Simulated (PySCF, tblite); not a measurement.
**C6H6BCl2 radical: geometry, infrared bands and EPR parameters**

Wanted: the infrared bands and EPR parameters of C6H6BCl2 radical (`C=C1C[C@H]([B]Cl)C=C1Cl`), by calculation.

Computed with tblite 0.8.0 and PySCF 2.14.0, with density-fitted response routines of our own, on a single molecule in the gas phase. Atoms are numbered from 0 throughout.

### 1 Starting geometry

15 atoms, charge 0, multiplicity 2; geometry from: force field or distance geometry start.

Bonds of the start (Å): C0–C1 1.30, C1–C2 1.51, C2–C3 1.50, C3–B4 1.59, B4–Cl5 1.83, C3–C6 1.47, C6–C7 1.34, C7–Cl8 1.75, C7–C1 1.46, C0–H9 1.10, C0–H10 1.07, C2–H11 1.12, C2–H12 1.11, C3–H13 1.13, C6–H14 1.08.

### 2 Geometry optimisation with GFN2-xTB

Job settings and geometry (Å):

```
{"job": {"kind": "relax", "xc": "GFN2-xTB", "basis": "xTB"}, "charge": 0, "multiplicity": 2}
C     -2.227200    -0.036500     0.616600
C     -0.980400     0.069500     0.266300
C      0.178800    -0.858300     0.535700
C      1.005900    -0.618900    -0.690900
B      2.524100    -0.871200    -0.297900
Cl     3.159100    -0.114900     1.237500
C      0.759500     0.788100    -1.044700
C     -0.387800     1.180800    -0.475400
Cl    -1.042000     2.791600    -0.665100
H     -2.905700     0.775200     0.318300
H     -2.673500    -0.837600     1.164700
H      0.699200    -0.438900     1.429100
H     -0.153300    -1.898200     0.713200
H      0.646500    -1.342900    -1.475700
H      1.392400     1.420200    -1.653400
```

On the command line:

```sh
$ OMP_NUM_THREADS=1 python probes_run.py task.json out
```

This one command runs all jobs of the session in turn.

**Question.** This job is followed by: GFN2-xTB harmonic vibrations, gas phase; UKS B3LYP, pcH-1 on B C Cl H, non-relativistic, mean-field spin-orbit, GIAO. What will the session give for the following? strongest single infrared mode (GFN2-xTB); zero-point energy (GFN2-xTB); g(iso) (B3LYP); ⟨S²⟩; largest a(iso); potential on the surface of density 0.002 e/bohr³, 1st and 99th percentile.

**Answer**, as computed:

| quantity | value |
| --- | --- |
| strongest single infrared mode (GFN2-xTB) | 989 cm⁻¹, 52 km/mol |
| zero-point energy (GFN2-xTB) | 64.5 kcal/mol |
| g(iso) (B3LYP) | 1.99960 |
| ⟨S²⟩ | 0.752 (exact 0.75) |
| largest a(iso) | 11B on B4, 466.5 MHz |
| potential on the surface of density 0.002 e/bohr³, 1st and 99th percentile | -0.58 V and 1.14 V |

**Reading.** Relaxing lowered the energy by 0.680 eV in 102 steps; the close pair that moved most is B4–Cl5, from 1.826 to 1.664 Å. No mode is imaginary among the 39: a minimum at this level. The strongest single mode, at 989 cm⁻¹, is carried by B4, C3, H11, C2. Unscaled tight-binding wavenumbers are off by several per cent, some by more. Its intensities can rank the bands wrongly. B4 carries the largest spin population, 0.91 e. The isotropic g lies 2.7 ppt below the free-electron value. These values are for one conformer; the search (at its own cheap level) found 2 more, at 0.12, 1.19 kcal/mol, and measured spectra average over such forms.

Wall time with 15 atoms in the input: PySCF, 2.1 min, on one thread of Arm Neoverse V1. Time covers all that its run computed. The hosts were shared with other jobs, which can slow a run.
